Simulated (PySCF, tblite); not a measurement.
**C₆H₈BFO₂: geometry, infrared bands and NMR shifts**

Aim: predict the infrared bands and NMR shifts of C₆H₈BFO₂ (`CCOc1ccoc1BF`).

Computed with tblite 0.8.0 and PySCF 2.14.0, with density-fitted response routines of our own, on a single molecule in the gas phase. Atoms are numbered from 0 throughout.

## (1) The starting structure

18 atoms, charge 0, multiplicity 1; geometry from: force field or distance geometry start.

Bonds of the start (Å): C0–C1 1.52, C1–O2 1.38, O2–C3 1.37, C3–C4 1.39, C4–C5 1.40, C5–O6 1.31, O6–C7 1.31, C7–B8 1.56, B8–F9 1.44, C7–C3 1.39, C0–H10 1.12, C0–H11 1.11, C0–H12 1.11, C1–H13 1.14, C1–H14 1.13, C4–H15 1.07, C5–H16 1.09, B8–H17 1.20.

## (2) Optimising the geometry with GFN2-xTB

What the job is given:

```
{"job": {"kind": "relax", "xc": "GFN2-xTB", "basis": "xTB"}, "charge": 0, "multiplicity": 1}
C      2.499700    -0.036000    -0.488900
C      1.699700     0.974400     0.316000
O      0.346800     0.982700     0.058800
C     -0.551300    -0.039500     0.182800
C     -0.385200    -1.347400     0.618400
C     -1.639300    -1.964400     0.550000
O     -2.485300    -1.062700     0.115800
C     -1.901600     0.088400    -0.106800
B     -2.562100     1.399900    -0.631400
F     -3.322000     1.417600    -1.857900
H      3.013900     0.513600    -1.318800
H      3.322500    -0.499000     0.097500
H      1.802700    -0.796300    -0.892600
H      1.946900     0.857200     1.418700
H      2.107800     1.988800     0.047100
H      0.530500    -1.805500     0.938700
H     -1.830700    -2.998800     0.827300
H     -2.601800     2.333500     0.113600
```

Launch:

```console
> OMP_NUM_THREADS=1 python probes_run.py task.json out
```

This one command runs all jobs of the session in turn.

Output:

```text
step      E/eV     max force
  0    -844.21052    3.277
  1    -844.67988    1.797
  2    -844.78304    1.312
  3    -844.83677    0.936
  4    -844.90909    0.553
  5    -844.92814    0.396
  6    -844.94667    0.392
  7    -844.96076    0.419
  8    -844.97595    0.320
  9    -844.99002    0.244
 10    -845.00296    0.248
 11    -845.01493    0.324
 12    -845.02994    0.377
 13    -845.05115    0.542
 14    -845.08013    0.570
 15    -845.11281    0.608
 16    -845.14355    0.462
 17    -845.17106    0.446
 18    -845.19465    0.900
 19    -845.20876    0.575
 20    -845.23481    0.337
 21    -845.25125    0.295
 22    -845.27131    0.304
 23    -845.28797    0.353
 24    -845.30176    0.340
 25    -845.31195    0.287
 26    -845.31904    0.289
 27    -845.32845    0.238
 28    -845.33670    0.221
 29    -845.34233    0.188
 30    -845.34591    0.190
 31    -845.34969    0.157
 32    -845.35487    0.157
 33    -845.35761    0.148
 34    -845.36060    0.159
 35    -845.36320    0.159
 36    -845.36690    0.187
 37    -845.37043    0.174
 38    -845.37314    0.115
 39    -845.37487    0.094
 40    -845.37603    0.118
 41    -845.37699    0.117
 42    -845.37797    0.136
 43    -845.37907    0.082
 44    -845.37995    0.071
 45    -845.38082    0.066
 46    -845.38153    0.072
 47    -845.38231    0.066
 48    -845.38328    0.091
 49    -845.38451    0.092
 50    -845.38596    0.089
 51    -845.38756    0.093
 52    -845.38908    0.094
 53    -845.39040    0.080
 54    -845.39159    0.087
 55    -845.39291    0.101
 56    -845.39440    0.101
 57    -845.39570    0.085
 58    -845.39664    0.086
 59    -845.39741    0.074
 60    -845.39817    0.066
 61    -845.39888    0.058
 62    -845.39940    0.055
 63    -845.39976    0.056
 64    -845.40008    0.061
 65    -845.40048    0.047
 66    -845.40095    0.041
 67    -845.40120    0.030
 68    -845.40129    0.026
 69    -845.40137    0.019
 70    -845.40143    0.015
 71    -845.40147    0.015
 72    -845.40151    0.018
 73    -845.40155    0.020
 74    -845.40160    0.018
 75    -845.40164    0.019
 76    -845.40168    0.021
 77    -845.40173    0.022
 78    -845.40177    0.018
 79    -845.40182    0.015
 80    -845.40186    0.016
 81    -845.40190    0.021
 82    -845.40196    0.021
 83    -845.40202    0.016
 84    -845.40208    0.021
 85    -845.40217    0.025
 86    -845.40231    0.038
 87    -845.40248    0.043
 88    -845.40264    0.030
 89    -845.40274    0.017
 90    -845.40279    0.014
 91    -845.40283    0.015
 92    -845.40286    0.013
 93    -845.40289    0.010
 94    -845.40291    0.010
 95    -845.40293    0.012
 96    -845.40296    0.012
 97    -845.40298    0.011
 98    -845.40299    0.010
```

Relaxation path: (not every step is listed)

```tsv
step	energy from step 0 (eV)	largest force (eV/Å)
0	0.0000	3.2770
1	-0.4694	1.7968
2	-0.5725	1.3116
3	-0.6263	0.9361
4	-0.6986	0.5527
5	-0.7176	0.3959
6	-0.7362	0.3916
7	-0.7502	0.4185
8	-0.7654	0.3200
16	-0.9330	0.4622
24	-1.0912	0.3400
32	-1.1444	0.1570
40	-1.1655	0.1179
48	-1.1728	0.0908
56	-1.1839	0.1013
64	-1.1896	0.0607
72	-1.1910	0.0177
80	-1.1913	0.0158
88	-1.1921	0.0304
93	-1.1924	0.0099
94	-1.1924	0.0102
95	-1.1924	0.0124
96	-1.1924	0.0121
97	-1.1925	0.0107
98	-1.1925	0.0099
```

Close pairs (by a distance rule), those that changed most:

```tsv
bond	before (Å)	after (Å)	change (Å)
B8–F9	1.443	1.323	-0.120
O6–C7	1.310	1.370	+0.060
C1–O2	1.377	1.419	+0.042
C1–H13	1.136	1.097	-0.040
C7–B8	1.559	1.524	-0.036
C0–H10	1.120	1.087	-0.033
C1–H14	1.126	1.093	-0.033
C4–C5	1.399	1.366	-0.033
```

The next job starts from the end point, and lists it.

## (3) Infrared spectrum with GFN2-xTB

What the job is given:

```
{"job": {"kind": "ir", "xc": "GFN2-xTB", "basis": "xTB"}, "charge": 0, "multiplicity": 1}
C      2.480093     0.056259    -0.570158
C      1.713887     0.800986     0.518121
O      0.367626     1.061060     0.154048
C     -0.506297     0.043711     0.212118
C     -0.336368    -1.277453     0.690584
C     -1.556047    -1.874473     0.539540
O     -2.446501    -1.045580     0.018706
C     -1.835959     0.160604    -0.200774
B     -2.570258     1.360508    -0.786107
F     -3.852321     1.263174    -1.098697
H      2.441775     0.619950    -1.498635
H      3.517540    -0.063790    -0.270668
H      2.047937    -0.925681    -0.746135
H      1.751841     0.251276     1.466254
H      2.150085     1.791319     0.670979
H      0.545156    -1.732246     1.093278
H     -1.879894    -2.871534     0.770767
H     -2.041052     2.388226    -0.974878
```

Output:

```text
mode    cm-1     km/mol
  1      48.6      0.49
  2      95.0      0.24
  3     112.4      0.13
  4     128.5      0.55
  5     173.8      0.45
  6     196.3      4.45
  7     246.9      1.53
  8     293.9      1.64
  9     339.6      1.80
 10     429.2      4.25
 11     539.7      1.08
 12     603.6      7.02
 13     620.6     39.24
 14     648.3      1.22
 15     734.2    101.30
 16     739.2     17.76
 17     796.0     14.88
 18     811.3      7.69
 19     835.8      4.58
 20     877.1     16.05
 21     924.3      1.99
 22    1008.7     14.97
 23    1044.1     25.08
 24    1078.4     10.21
 25    1091.6     48.32
 26    1103.1    135.94
 27    1150.1     47.78
 28    1155.8      3.35
 29    1198.5     31.49
 30    1249.5     83.23
 31    1271.0    302.89
 32    1294.9    206.28
 33    1325.2      4.39
 34    1400.9     10.07
 35    1411.3    244.31
 36    1462.8     21.29
 37    1479.2     29.07
 38    1483.1     64.69
 39    1495.5      2.00
 40    1545.8    293.07
 41    2641.5    111.91
 42    2913.6     40.69
 43    2975.1     20.84
 44    3046.1     24.57
 45    3050.3     22.46
 46    3053.1     20.57
 47    3154.6      3.71
 48    3185.3     12.10
```

Hardware: 1 thread of Arm Neoverse N1, shared host.

The strongest bands and the atoms that carry them (share of the mass-weighted mode):

```tsv
cm⁻¹	km/mol	atoms
734	101.3	H17 48 %, B8 33 %, C7 12 %
1103	135.9	C1 26 %, O2 21 %, H11 12 %, H16 12 %
1250	83.2	H14 27 %, H13 23 %
1271	302.9	H13 20 %, C5 16 %, B8 12 %
1295	206.3	B8 31 %, C4 18 %, C3 11 %
1411	244.3	C7 42 %, C3 16 %, C4 15 %, C5 12 %
1546	293.1	C3 29 %, C4 25 %, C5 24 %, C7 17 %
2642	111.9	H17 92 %
```

## (4) NMR shieldings: PBE0/pcSseg-1

Settings changed since step 3:

```diff
@@ -1,2 +1,2 @@
-{"job": {"kind": "ir", "xc": "GFN2-xTB", "basis": "xTB"}, "charge": 0, "multiplicity": 1}
+{"job": {"kind": "nmr", "xc": "PBE0", "basis": "pcSseg-1"}, "charge": 0, "multiplicity": 1}
 C      2.480093     0.056259    -0.570158
```

Level: GIAO PBE0/pcSseg-1 NMR shielding, non-relativistic, gas phase.

Output:

```text
coarse grid: 15824 points
cycle   1  E = -507.8160768925  dE =  1.735e+00  |g| = 7.340e-01  |ddm| = 3.909e+00
cycle   2  E = -507.7211808383  dE =  9.490e-02  |g| = 1.070e+00  |ddm| = 1.401e+00
cycle   3  E = -507.9131193089  dE = -1.919e-01  |g| = 1.335e-01  |ddm| = 8.853e-01
cycle   4  E = -507.9160799294  dE = -2.961e-03  |g| = 6.337e-02  |ddm| = 1.323e-01
cycle   5  E = -507.9168755347  dE = -7.956e-04  |g| = 2.059e-02  |ddm| = 6.270e-02
cycle   6  E = -507.9169593685  dE = -8.383e-05  |g| = 5.955e-03  |ddm| = 2.071e-02
cycle   7  E = -507.9169667412  dE = -7.373e-06  |g| = 1.396e-03  |ddm| = 5.737e-03
final grid: 155456 points
cycle   8  E = -508.0004258417  dE = -4.873e-05  |g| = 1.569e-02  |ddm| = 3.938e-02
cycle   9  E = -508.0003569149  dE =  6.893e-05  |g| = 2.520e-02  |ddm| = 2.557e-02
cycle  10  E = -508.0004693644  dE = -1.124e-04  |g| = 2.103e-03  |ddm| = 1.685e-02
cycle  11  E = -508.0004703370  dE = -9.726e-07  |g| = 5.406e-04  |ddm| = 2.110e-03
cycle  12  E = -508.0004703886  dE = -5.158e-08  |g| = 2.308e-04  |ddm| = 6.389e-04
cycle  13  E = -508.0004703996  dE = -1.106e-08  |g| = 4.419e-05  |ddm| = 2.284e-04
cycle  14  E = -508.0004704000  dE = -4.135e-10  |g| = 1.227e-05  |ddm| = 4.269e-05
converged SCF energy = -508.0004704000

GIAO shielding tensors (ppm)
atom      isotropic    diamagn.    paramagn.     s11        s22        s33       span
  0 C      171.262     249.652     -78.390    152.962    175.077    185.746     32.785
  1 C      118.848     245.128    -126.281     85.171    104.042    167.330     82.160
  2 O      222.246     399.901    -177.655    133.974    219.392    313.371    179.398
  3 C       10.081     253.431    -243.350    -62.557      1.027     91.773    154.331
  4 C       82.702     258.864    -176.162      5.647     75.925    166.535    160.888
  5 C       32.453     253.755    -221.301    -48.794     36.862    109.291    158.085
  6 O       45.886     398.203    -352.317   -120.384    -23.786    281.828    402.212
  7 C       37.492     255.710    -218.218    -23.475     25.972    109.978    133.452
  8 B       62.839     193.181    -130.342     32.376     64.113     92.029     59.653
  9 F      237.533     462.194    -224.661     56.889    128.985    526.725    469.837
 10 H       30.279      30.037       0.241     26.365     28.148     36.323      9.957
 11 H       30.792      28.080       2.713     27.011     27.405     37.960     10.949
 12 H       29.927      31.865      -1.938     24.720     31.210     33.851      9.131
 13 H       27.483      31.346      -3.863     24.134     26.760     31.554      7.420
 14 H       27.172      29.318      -2.146     22.090     27.067     32.359     10.268
 15 H       25.451      33.627      -8.176     22.912     24.880     28.561      5.649
 16 H       24.119      29.807      -5.688     21.124     25.221     26.012      4.888
 17 H       26.348      30.551      -4.203     23.272     26.993     28.778      5.506
```

It took 71 s on 1 thread of Arm Neoverse N1, shared host; peak memory 0.93 GiB.

Shifts follow as δ = σ(reference) − σ, with reference shieldings (ppm) from runs at the same level and on the same kind of geometry: ¹H TMS 31.72, ¹³C TMS 186.9, ¹⁹F CFCl3 170.9, ¹⁷O H2O 336.1, ¹¹B BF3·OEt2 100.1. The references are single molecules in the gas phase, so shifts against H2O, NH3, PH3, H3PO4 or CFCl3 are not on the usual liquid scales and can be off by tens of ppm. Atoms listed in one row are averaged.

```tsv
atoms	environment	σ (ppm)	δ (ppm)	δ scaled to CDCl3
C3	aromatic carbon bearing oxygen	10.1	176.8	170.7
C5	aromatic CH next to the ring oxygen	32.5	154.5	148.8
C7	substituted aromatic carbon next to the ring oxygen	37.5	149.4	143.9
C4	aromatic CH	82.7	104.2	99.8
C1	sp3 CH2 bonded to O	118.8	68.1	64.5
C0	methyl carbon	171.3	15.7	13.4
H16	hydrogen on an aromatic CH next to the ring oxygen	24.12	7.60	7.27
H15	hydrogen on an aromatic CH	25.45	6.27	6.01
H17	hydrogen on a boron bonded to C, F	26.35	5.37	–
H13, H14	hydrogen on an sp3 CH2 bonded to O	27.33	4.39	4.24
H10, H11, H12	hydrogen on a methyl carbon	30.33	1.38	1.41
O6	aromatic ring oxygen	45.9	290.2	–
O2	ether oxygen	222.2	113.8	–
B8	boron bonded to C, F, H	62.8	37.2	–
F9	fluorine bonded to B	237.5	-66.6	–
```

The scaled column applies a straight-line fit of computed shieldings to shifts measured in CDCl3, and one for carbons that bear F (root-mean-square error 0.16 ppm for H, 1.9 ppm for C).

Charges from the same density, by scheme (e):

```tsv
atoms	Mulliken	IAO	Hirshfeld	ESP fit
C0	-0.31	-0.44	-0.12	-0.35
C1	0.00	-0.05	0.02	0.35
O2	-0.46	-0.31	-0.09	-0.42
C3	0.18	0.20	0.07	0.29
C4	-0.23	-0.29	-0.11	-0.41
C5	0.22	0.06	0.04	0.04
O6	-0.37	-0.21	-0.06	-0.16
C7	0.01	-0.07	-0.07	-0.10
B8	0.51	0.35	0.17	0.44
F9	-0.29	-0.31	-0.14	-0.26
```

Mayer bond orders: C0–C1 1.06, C1–O2 0.88, O2–C3 1.07, C3–C4 1.28, C4–C5 1.53, C5–O6 1.17, O6–C7 0.93, C7–B8 1.07, B8–F9 1.13, C7–C3 1.41.

Ring of atoms C3, C4, C5, O6, C7: NICS(0) -11.5, NICS(1) -9.7, NICS(1)zz -23.2 ppm (means of both faces).

## (5) Summary of results

| quantity | value |
| --- | --- |
| strongest single infrared mode (GFN2-xTB) | 1271 cm⁻¹, 303 km/mol |
| zero-point energy (GFN2-xTB) | 83.6 kcal/mol |
| ¹³C shifts against TMS (PBE0/pcSseg-1) | 176.8, 154.5, 149.4, 104.2, 68.1, 15.7 ppm |
| ¹H shifts against TMS (PBE0/pcSseg-1, means over atoms taken as alike) | 7.60, 6.27, 5.37, 4.39, 1.38 ppm |
| ¹⁷O shifts against H2O (PBE0/pcSseg-1) | 290.2, 113.8 ppm |
| ¹¹B shifts against BF3·OEt2 (PBE0/pcSseg-1) | 37.2 ppm |
| ¹⁹F shifts against CFCl3 (PBE0/pcSseg-1) | -66.6 ppm |

Over 98 steps the energy fell by 1.192 eV; of the close pairs, B8–F9 changed most, 1.443 to 1.323 Å. No mode is imaginary among the 48: a minimum at this level. The strongest single mode, at 1271 cm⁻¹, is spread over several atoms, H13, C5, B8 among them. Unscaled tight-binding wavenumbers are off by several per cent, some by more. Its intensities can rank the bands wrongly. At PBE0/pcSseg-1: Shielding is most anisotropic at F9 (span 470 ppm, paramagnetic term -225 ppm). NICS(1)zz of -23 ppm above the planar ring from C3 marks a diatropic (aromatic) ring current.
